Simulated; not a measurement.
# CsRe: a trial structure relaxed, part 3 of 4

The task: take a trial cell of CsRe to zero force and stress.

DFT PBE, scalar-relativistic, plane waves, PAW.

## (4) Spin check on a coarse mesh

input.yaml

```yaml
crystal:
  lattice:
    - [3.0781517264, 0.0, 0.0]
    - [-1.5390758632, 2.6657575918, 0.0]
    - [0.0, 0.0, 6.0401817547]
  atoms:
    - { symbol: Cs, position: [0.0, 0.0, 0.5] }
    - { symbol: Re, position: [0.0, 0.0, 0.0], spin: 1.0 }
basis:
  ecutwfc: 420
kpoints:
  mp_grid: { grid: [6, 6, 4] }
hamiltonian:
  xc: pbe
scf:
  occupations: { method: gaussian, width: 0.1 }
  lower_state_search: "off"
output:
  forces: true
  stress: true
  eigenvalues: true
  populations: true
magnetization:
  spin_polarized: true
```

Command:

```sh
> dft run input.yaml --threads 1 --pin off --max-ram 2048MiB --backend cpu --events-out ev --progress --plain --runs-dir out
```

What it wrote, cut to the lines that bear on the results:

```text
[...]
SCF converged after 18 iterations
Magnetization: 0.1349 μB (12.0675 up, 11.9325 down)
Absolute magnetization: 0.1400 μB (∫|ρ↑−ρ↓|, with the PAW one-centre terms)
Spin contamination: 0.0001 ħ² per cell (⟨S²⟩ above its minimum at these occupations)
Per-site moments (μB) at R_I (Å): [(0.0030267873933136733, 1.245787486906875), (0.11539506744764104, 1.245787486906875)]
Free energy (F): -16533.972819 eV
[...]
  P = ⅓ Tr σ = -0.0501 GPa (-0.501 kbar)
--- Band table (eV; the first three rows and the last of 42) ---
  k-point 0 ↑: bands = ["-65.7189", "-27.5696", "-27.3810", "-27.3810", "-10.7266", "2.7460", "7.3084", "7.3084", "8.3205", "11.9680", "13.5468", "13.5468", "15.1080", "15.1080", "17.4623", "17.4651", "19.3328"]
[...]
--- Löwdin populations: 2 sites ---
  site symbol       q [e]    m [muB]
     0     Cs      8.1859     0.0018
     1     Re     15.1690     0.1372
  spilling = 0.026879 (of n_electrons = 24.000000)
```

Run time: 5.5 s. Hardware: 1 thread of Arm Neoverse V1, shared host; peak memory 0.32 GiB.

By site:

```
atom  moment in the atom's sphere (μB)  Löwdin electrons
 Cs1                              0.00              8.19
 Re2                              0.12             15.17
```

The Löwdin counts miss 0.65 of the 24 electrons, which the atomic orbitals do not span, so they are no charges.

The same cell is solved with trial moments on Re. The largest site moment that stays is 0.12 μB and the cell's total 0.13 μB. The workflow keeps spin only above 0.25 μB on a site, so the next run goes without spin.

## (5) Final relaxation

The end of the coarse run is made exact in the group found at a tolerance of 0.06 Å and reduced to its primitive cell.

input.yaml

```yaml
crystal:
  lattice:
    - [3.0781517264, 0.0, 0.0]
    - [-1.5390758632, 2.6657575918, 0.0]
    - [0.0, 0.0, 6.0401817547]
  atoms:
    - { symbol: Cs, position: [0.0, 0.0, 0.5] }
    - { symbol: Re, position: [0.0, 0.0, 0.0] }
basis:
  ecutwfc: 420
kpoints:
  mp_grid: { grid: [24, 24, 10] }
hamiltonian:
  xc: pbe
scf:
  occupations: { method: gaussian, width: 0.1 }
output:
  forces: true
  stress: true
  eigenvalues: true
relax:
  adjacent_minimum: "off"
  f_tol: 0.01
  max_steps: 80
  cell: { stress_tol: 0.05 }
```

Command:

```sh
> dft run input.yaml --threads 1 --pin off --max-ram 2048MiB --backend cpu --events-out ev --progress --plain --runs-dir out
```

What it wrote:

```text
Warning: RAYON_NUM_THREADS=1 ignored (pool sized by the plan → 1); use --threads N
[... 9 set-up lines as earlier in the session ...]
Crystal: 2 atoms, lattice volume = 49.563 Å³
Basis set: ecut = 420 eV, 981 PW (Γ), exchange–correlation on 48×48×90 points (8 copies of the dense FFT grid, shifted against one another)
Bands: 16, of which v1, the nominal top of the filled ones, is band 12 counted from 1 (11 counted from 0)
[... 1 set-up line as earlier in the session ...]
Space group: P6/mmm (ITA 191), of the structure as read, at distance tolerance 3.7e-5 Å
k-points: 366 of 5760
[... 8 set-up lines as earlier in the session ...]
SCF iter   1: F=—  HF=-16534.047326 eV  |F-HF|=—  |Δ(HF+E_count)|=         —  Δρ=1.76e-2  dr2=2.38e-1  ethr=1.77e-3  ⟨swp⟩=5.5  Hψ=31675  notcnv=0
preconditioner: auto → Kerker (q_TF=auto, 2.418 Å⁻¹)  [metal: Δε(μ)=0.008 eV  Ē_g=7.527 eV  σ=0.100 eV  W_gap=0.05  n_scr=10 (ndim 8)  ℏωp=19.7 eV  f_vac=0.000  D(μ)=2.51/eV (n_scr^D=22)]
SCF iter   2: F=—  HF=-16534.009820 eV  |F-HF|=—  |Δ(HF+E_count)|=   3.75e-2  Δρ=9.11e-3  dr2=7.88e-2  ethr=9.92e-4  ⟨swp⟩=1.3  Hψ=8934  notcnv=0
SCF iter   3: F=—  HF=-16533.992587 eV  |F-HF|=—  |Δ(HF+E_count)|=   1.72e-2  Δρ=1.76e-3  dr2=6.43e-3  ethr=3.28e-4  ⟨swp⟩=2.1  Hψ=8039  notcnv=0
SCF iter   4: F=—  HF=-16533.991330 eV  |F-HF|=—  |Δ(HF+E_count)|=   1.26e-3  Δρ=8.98e-4  dr2=6.20e-4  ethr=2.68e-5  ⟨swp⟩=1.8  Hψ=7930  notcnv=0  defer=4
SCF iter   5: F=—  HF=-16533.991143 eV  |F-HF|=—  |Δ(HF+E_count)|=   1.86e-4  Δρ=2.69e-4  dr2=7.47e-5  ethr=2.58e-6  ⟨swp⟩=2.6  Hψ=9934  notcnv=0  defer=4
SCF iter   6: F=—  HF=-16533.991126 eV  |F-HF|=—  |Δ(HF+E_count)|=   1.71e-5  Δρ=7.86e-5  dr2=3.34e-6  ethr=3.11e-7  ⟨swp⟩=2.3  Hψ=8256  notcnv=0  defer=4
SCF iter   7: F=-16533.991126 eV  HF=-16533.991126 eV  |F-HF|=1.45e-8  |Δ(HF+E_count)|=   1.70e-7  Δρ=1.05e-5  dr2=3.65e-8  ethr=4.17e-10  ⟨swp⟩=4.0  Hψ=28022  notcnv=0
the search or the solves at the SCF's close seem to have found levels that the self-consistency loop had missed (the run counts 1). By its estimate they hold under 1e-12 electrons; where the run keeps them, the occupations were computed again with them
SCF 1 converged in 7 iterations: F = -16533.991126 eV  dr2 = 3.65e-8
relax step   1: F+E_penalty+E_count = -16533.99112607 eV  Δ(F+E_penalty+E_count) = +0.000e0 eV  max|allowed force component| = 2.312e-29 eV/Å  Δτ_max = 0.0000 Å  P = -0.816 GPa  Ω = 49.563 Å³  (7 SCF iters, dr2 threshold 1.00e-7 eV, accepted)
Crystal: 2 atoms, lattice volume = 48.543 Å³
Basis set: ecut = 420 eV, 945 PW (Γ), exchange–correlation on 48×48×90 points (8 copies of the dense FFT grid, shifted against one another)
[... 2 set-up lines as earlier in the session ...]
iter 1 solved again at ethr=2.24e-5 eV; its pass at ethr=3.10e-3 eV (dr2=5.37e-3 eV) is discarded
SCF iter   1: F=—  HF=-16533.992900 eV  |F-HF|=—  |Δ(HF+E_count)|=         —  Δρ=1.91e-3  dr2=5.26e-3  ethr=2.24e-5  ⟨swp⟩=1.2  Hψ=35338  notcnv=0
preconditioner: auto → Kerker (q_TF=auto, 2.426 Å⁻¹)  [metal: Δε(μ)=0.003 eV  Ē_g=7.624 eV  σ=0.100 eV  W_gap=0.02  n_scr=10 (ndim 8)  ℏωp=19.9 eV  f_vac=0.000  D(μ)=2.36/eV (n_scr^D=22)]
SCF iter   2: F=—  HF=-16533.992065 eV  |F-HF|=—  |Δ(HF+E_count)|=   8.36e-4  Δρ=7.43e-4  dr2=9.69e-4  ethr=2.19e-5  ⟨swp⟩=1.6  Hψ=6135  notcnv=0
SCF iter   3: F=—  HF=-16533.991897 eV  |F-HF|=—  |Δ(HF+E_count)|=   1.68e-4  Δρ=2.97e-4  dr2=1.50e-4  ethr=4.04e-6  ⟨swp⟩=1.7  Hψ=6419  notcnv=0
SCF iter   4: F=—  HF=-16533.991855 eV  |F-HF|=—  |Δ(HF+E_count)|=   4.20e-5  Δρ=9.15e-5  dr2=9.68e-6  ethr=6.24e-7  ⟨swp⟩=2.5  Hψ=8683  notcnv=0
SCF iter   5: F=—  HF=-16533.991853 eV  |F-HF|=—  |Δ(HF+E_count)|=   1.75e-6  Δρ=2.87e-5  dr2=6.62e-7  ethr=4.03e-8  ⟨swp⟩=2.2  Hψ=7938  notcnv=0
SCF iter   6: F=-16533.991853 eV  HF=-16533.991853 eV  |F-HF|=2.04e-10  |Δ(HF+E_count)|=   1.89e-7  Δρ=6.61e-6  dr2=2.15e-8  ethr=8.33e-10  ⟨swp⟩=5.2  Hψ=26561  notcnv=0
SCF 2 converged in 6 iterations: F = -16533.991853 eV  dr2 = 2.15e-8
relax step   2: F+E_penalty+E_count = -16533.99185314 eV  Δ(F+E_penalty+E_count) = -7.271e-4 eV  max|allowed force component| = 2.891e-31 eV/Å  Δτ_max = 0.0000 Å  P = +0.723 GPa  Ω = 48.543 Å³  energy of the carried Pulay correction = +2.568e-4 eV  (6 SCF iters, dr2 threshold 2.00e-7 eV, accepted)
Crystal: 2 atoms, lattice volume = 48.928 Å³
iter 1 solved again at ethr=7.36e-6 eV; its pass at ethr=3.10e-3 eV (dr2=1.77e-3 eV) is discarded
SCF iter   1: F=—  HF=-16533.993346 eV  |F-HF|=—  |Δ(HF+E_count)|=         —  Δρ=1.06e-3  dr2=1.87e-3  ethr=7.36e-6  ⟨swp⟩=2.3  Hψ=35312  notcnv=0
preconditioner: auto → Kerker (q_TF=auto, 2.423 Å⁻¹)  [metal: Δε(μ)=0.004 eV  Ē_g=7.582 eV  σ=0.100 eV  W_gap=0.02  n_scr=10 (ndim 8)  ℏωp=19.9 eV  f_vac=0.000  D(μ)=2.38/eV (n_scr^D=22)]
SCF iter   2: F=—  HF=-16533.993061 eV  |F-HF|=—  |Δ(HF+E_count)|=   2.84e-4  Δρ=3.93e-4  dr2=3.77e-4  ethr=7.36e-6  ⟨swp⟩=1.8  Hψ=6287  notcnv=0
SCF iter   3: F=—  HF=-16533.992990 eV  |F-HF|=—  |Δ(HF+E_count)|=   7.17e-5  Δρ=1.73e-4  dr2=7.95e-5  ethr=1.57e-6  ⟨swp⟩=1.3  Hψ=6003  notcnv=0
SCF iter   4: F=—  HF=-16533.992966 eV  |F-HF|=—  |Δ(HF+E_count)|=   2.33e-5  Δρ=5.86e-5  dr2=3.20e-6  ethr=3.31e-7  ⟨swp⟩=2.3  Hψ=7992  notcnv=0
SCF iter   5: F=-16533.992965 eV  HF=-16533.992965 eV  |F-HF|=4.50e-9  |Δ(HF+E_count)|=   8.76e-7  Δρ=1.33e-5  dr2=6.42e-8  ethr=8.33e-10  ⟨swp⟩=3.6  Hψ=24875  notcnv=0
the search or the solves at the SCF's close seem to have found levels that the self-consistency loop had missed (the run counts 1). By its estimate they hold under 1e-12 electrons; where the run keeps them, the occupations were computed again with them
SCF 3 converged in 5 iterations: F = -16533.992965 eV  dr2 = 6.42e-8
relax step   3: F+E_penalty+E_count = -16533.99296547 eV  Δ(F+E_penalty+E_count) = -1.112e-3 eV  max|allowed force component| = 3.492e-32 eV/Å  Δτ_max = 0.0000 Å  P = -0.009 GPa  Ω = 48.928 Å³  energy of the carried Pulay correction = +1.576e-4 eV  (5 SCF iters, dr2 threshold 2.00e-7 eV, accepted)
Crystal: 2 atoms, lattice volume = 48.906 Å³
iter 1 solved again at ethr=2.03e-8 eV; its pass at ethr=3.10e-3 eV (dr2=4.88e-6 eV) is discarded
SCF iter   1: F=—  HF=-16533.992979 eV  |F-HF|=—  |Δ(HF+E_count)|=         —  Δρ=8.33e-5  dr2=4.18e-6  ethr=2.03e-8  ⟨swp⟩=2.1  Hψ=35612  notcnv=0
preconditioner: auto → Kerker (q_TF=auto, 2.423 Å⁻¹)  [metal: Δε(μ)=0.007 eV  Ē_g=7.589 eV  σ=0.100 eV  W_gap=0.04  n_scr=10 (ndim 8)  ℏωp=19.9 eV  f_vac=0.000  D(μ)=2.37/eV (n_scr^D=22)]
SCF iter   2: F=—  HF=-16533.992978 eV  |F-HF|=—  |Δ(HF+E_count)|=   9.86e-7  Δρ=4.22e-5  dr2=1.27e-6  ethr=1.74e-8  ⟨swp⟩=1.1  Hψ=5892  notcnv=0
SCF iter   3: F=—  HF=-16533.992977 eV  |F-HF|=—  |Δ(HF+E_count)|=   2.96e-7  Δρ=1.06e-5  dr2=2.50e-7  ethr=5.28e-9  ⟨swp⟩=1.1  Hψ=5878  notcnv=0
SCF iter   4: F=—  HF=-16533.992977 eV  |F-HF|=—  |Δ(HF+E_count)|=   7.27e-8  Δρ=5.01e-6  dr2=2.19e-8  ethr=1.04e-9  ⟨swp⟩=2.0  Hψ=7536  notcnv=0
SCF iter   5: F=-16533.992977 eV  HF=-16533.992977 eV  |F-HF|=5.46e-11  |Δ(HF+E_count)|=   6.24e-9  Δρ=8.16e-7  dr2=2.85e-10  ethr=4.86e-11  ⟨swp⟩=4.0  Hψ=18938  notcnv=0
SCF 4 converged in 5 iterations: F = -16533.992977 eV  dr2 = 2.85e-10
relax step   4: F+E_penalty+E_count = -16533.99297735 eV  Δ(F+E_penalty+E_count) = -1.189e-5 eV  max|allowed force component| = 1.130e-32 eV/Å  Δτ_max = 0.0000 Å  P = +0.000 GPa  Ω = 48.906 Å³  energy of the carried Pulay correction = +1.628e-4 eV  (5 SCF iters, dr2 threshold 1.17e-8 eV, accepted)
[... 1 set-up line as earlier in the session ...]
iter 1 solved again at ethr=1.08e-6 eV; its pass at ethr=3.10e-3 eV (dr2=2.59e-4 eV) is discarded
SCF iter   1: F=—  HF=-16533.992813 eV  |F-HF|=—  |Δ(HF+E_count)|=         —  Δρ=3.01e-5  dr2=6.26e-8  ethr=1.08e-6  ⟨swp⟩=2.5  Hψ=45221  notcnv=0
eigensolver tolerance schedule: the retry pair's looser diagonalisation over-reported the residual by 4133.17 of it (diagonalisation noise at an unbounded share of the residual, at the tolerance the schedule requests for it); recorded, not acted on — ethr = c·dr2/N_el stays at c = 1.0e-1
preconditioner: auto → Kerker (q_TF=auto, 2.423 Å⁻¹)  [metal: Δε(μ)=0.006 eV  Ē_g=7.589 eV  σ=0.100 eV  W_gap=0.04  n_scr=10 (ndim 8)  ℏωp=19.9 eV  f_vac=0.000  D(μ)=2.37/eV (n_scr^D=22)]
SCF iter   2: F=—  HF=-16533.992813 eV  |F-HF|=—  |Δ(HF+E_count)|=   9.43e-8  Δρ=1.53e-5  dr2=1.52e-8  ethr=2.61e-10  ⟨swp⟩=2.7  Hψ=11089  notcnv=0
SCF iter   3: F=—  HF=-16533.992813 eV  |F-HF|=—  |Δ(HF+E_count)|=   3.59e-9  Δρ=7.99e-7  dr2=8.58e-11  ethr=6.35e-11  ⟨swp⟩=2.1  Hψ=9271  notcnv=0
SCF iter   4: F=-16533.992813 eV  HF=-16533.992813 eV  |F-HF|=3.64e-12  |Δ(HF+E_count)|=  8.00e-11  Δρ=1.41e-7  dr2=4.25e-12  ethr=1.00e-12  ⟨swp⟩=6.2  Hψ=26969  notcnv=0
SCF 5 converged in 4 iterations: F = -16533.992813 eV  dr2 = 4.25e-12
relax step   5: F+E_penalty+E_count = -16533.99281344 eV  Δ(F+E_penalty+E_count) = +1.639e-4 eV  max|allowed force component| = 1.397e-31 eV/Å  Δτ_max = 0.0000 Å  P = +0.001 GPa  Ω = 48.906 Å³  stress off target by 1.07e-3 GPa  SCF on the basis re-selected at this cell (its energy is not comparable with the rows above)  (4 SCF iters)
basis re-selected at this cell: Δ(F+E_penalty+E_count) = +1.639e-4 eV, ΔP = +0.001 GPa vs the last step (what re-selecting the basis moved, of the pressure what is left beyond the Pulay correction that the steps carried, after the strain that the cell walked since its last selection, with what the two solves' SCF thresholds leave and, on support functions, any second-order correction that the steps lacked; it is no measure of the basis error at this ecutwfc). This SCF's stress stands 1.07e-3 GPa from its target on what of the cell is left free (relax.cell.stress_tol is 5.00e-2 GPa) and its largest allowed force component is 1.40e-31 eV/Å (relax.f_tol is 1.00e-2 eV/Å): within both
SCF converged after 4 iterations
Free energy (F): -16533.992813 eV
Harris-Foulkes:  -16533.992813 eV  (|F-HF|=3.64e-12)
Internal energy: -16533.980943 eV  (E = F + TS)
E sigma→0 (E₀):  -16533.986878 eV
Entropy (-TS):   -0.011871 eV (-5.935 meV/atom)
Fermi energy:    14.447211 eV
--- Per-component energies (eV) ---
  E_band       = -187.600753
  E_kinetic    = 679.883689
  E_local      = -1489.526029  (includes V_loc(G=0)·N_el)
  E_nonlocal   = 83.087970
  E_hartree    = 565.737600
  E_xc         = -576.191887
  E_vxc        = -428.276594  (∫ρ·V_xc dr)
  E_paw        = -13726.316828  (= ΣΔE_a)
  E_vpaw       = -164.244915  (= ΣTr[D̂ρ^β])
  E_aug_tail   = -0.000078  (compensation charges beyond the density's cutoff)
  E_ewald      = -2070.655379
  E_smearing   = -0.011871  (= −TS)
  E_closure    = 0.000000  (closes the sum)
  Σ components = -16533.992813   (vs F -16533.992813, Δ=0.00e0)
--- Forces (eV/Å), atoms counted from 1 ---
  atom   1  Cs     0.00000000     0.00000000     0.00000000
  atom   2  Re    -0.00000000     0.00000000     0.00000000
  max |Σ_I F_I| component: 2.71e-31 eV/Å
--- Stress (GPa, compression-positive) ---
        0.001065      -0.000000      -0.000000
       -0.000000       0.001065       0.000000
       -0.000000       0.000000      -0.000306
  P = ⅓ Tr σ = 0.0006 GPa (0.006 kbar)
--- Band table (eV; the first three rows and the last of 366) ---
  k-point 0: bands = ["-65.4447", "-27.3724", "-27.0576", "-27.0576", "-10.5522", "2.9053", "7.5825", "7.5825", "8.5532", "12.1515", "13.8566", "13.8566", "15.3722", "15.3722", "17.7564", "17.8041"]
  k-point 1: bands = ["-65.4447", "-27.3725", "-27.0577", "-27.0577", "-10.5503", "2.8611", "7.5809", "7.5809", "8.6370", "12.2253", "13.8572", "13.8572", "15.3848", "15.3848", "17.4901", "17.8477"]
  k-point 2: bands = ["-65.4447", "-27.3725", "-27.0577", "-27.0577", "-10.5454", "2.7503", "7.5767", "7.5767", "8.8482", "12.4590", "13.8588", "13.8588", "15.4180", "15.4180", "16.9522", "17.7478"]
  k-point 365: bands = ["-65.4264", "-27.3308", "-27.2592", "-27.2592", "-8.2261", "1.9062", "1.9062", "4.6485", "12.8310", "12.8310", "13.1651", "13.1651", "15.3118", "16.6552", "16.6552", "19.4962"]
--- Relaxed structure (4 steps of the walk, 4 accepted, 1 SCFs on fresh bases) ---
  F+E_penalty+E_count = -16533.99281344 eV   max|allowed force component| = 1.397e-31 eV/Å   (the final SCF, on the basis selected at the relaxed cell)
  cell:  # Å, volume = 48.9062 Å³
    - [3.0691173440576196, -6.724588372293557e-34, -1.6139012093504538e-34]
    - [-1.5345586720288098, 2.657933587149324, -5.907288418206938e-35]
    - [-3.1669188217516446e-34, -3.1669188217516446e-34, 5.995233765468833]
  atoms:
    - { symbol: Cs, position: [-4.847427649363906e-34, 1.5521816874815386e-36, 0.5] }
    - { symbol: Re, position: [4.847427649363907e-34, -1.5521816874815436e-36, 9.964155584435781e-37] }
```

Wall time 86 s (1 thread of Arm Neoverse V1, shared host); peak memory 0.55 GiB.

Relaxation path:

```
step  E - E(step 1) (eV/cell)  largest force component (eV/Å)  pressure (GPa)  volume (Å³)
   1                   0.0000                          0.0000           -0.82        49.56
   2                  -0.0007                          0.0000            0.72        48.54
   3                  -0.0018                          0.0000           -0.01        48.93
   4                  -0.0019                          0.0000            0.00        48.91
   5                  -0.0017                          0.0000            0.00        48.91
```

Step 1 is the start. Step 5 repeats the geometry before it on a plane-wave basis chosen anew for that cell, so its energy need not be comparable with the rows above.

|  | before | after | change |
| --- | --- | --- | --- |
| a (Å) | 3.078 | 3.069 | -0.3 % |
| b (Å) | 3.078 | 3.069 | -0.3 % |
| c (Å) | 6.040 | 5.995 | -0.7 % |
| volume (Å³/atom) | 24.78 | 24.45 | -1.3 % |
| shortest distance (Å) | 3.020 | 2.998 | -0.7 % |
| space group (0.01 Å) | P6/mmm | P6/mmm | same |

Forces and stress were held to the start's 24 operations: a distortion of lower symmetry was not tested.

(Part 3 of 4 ends here.)
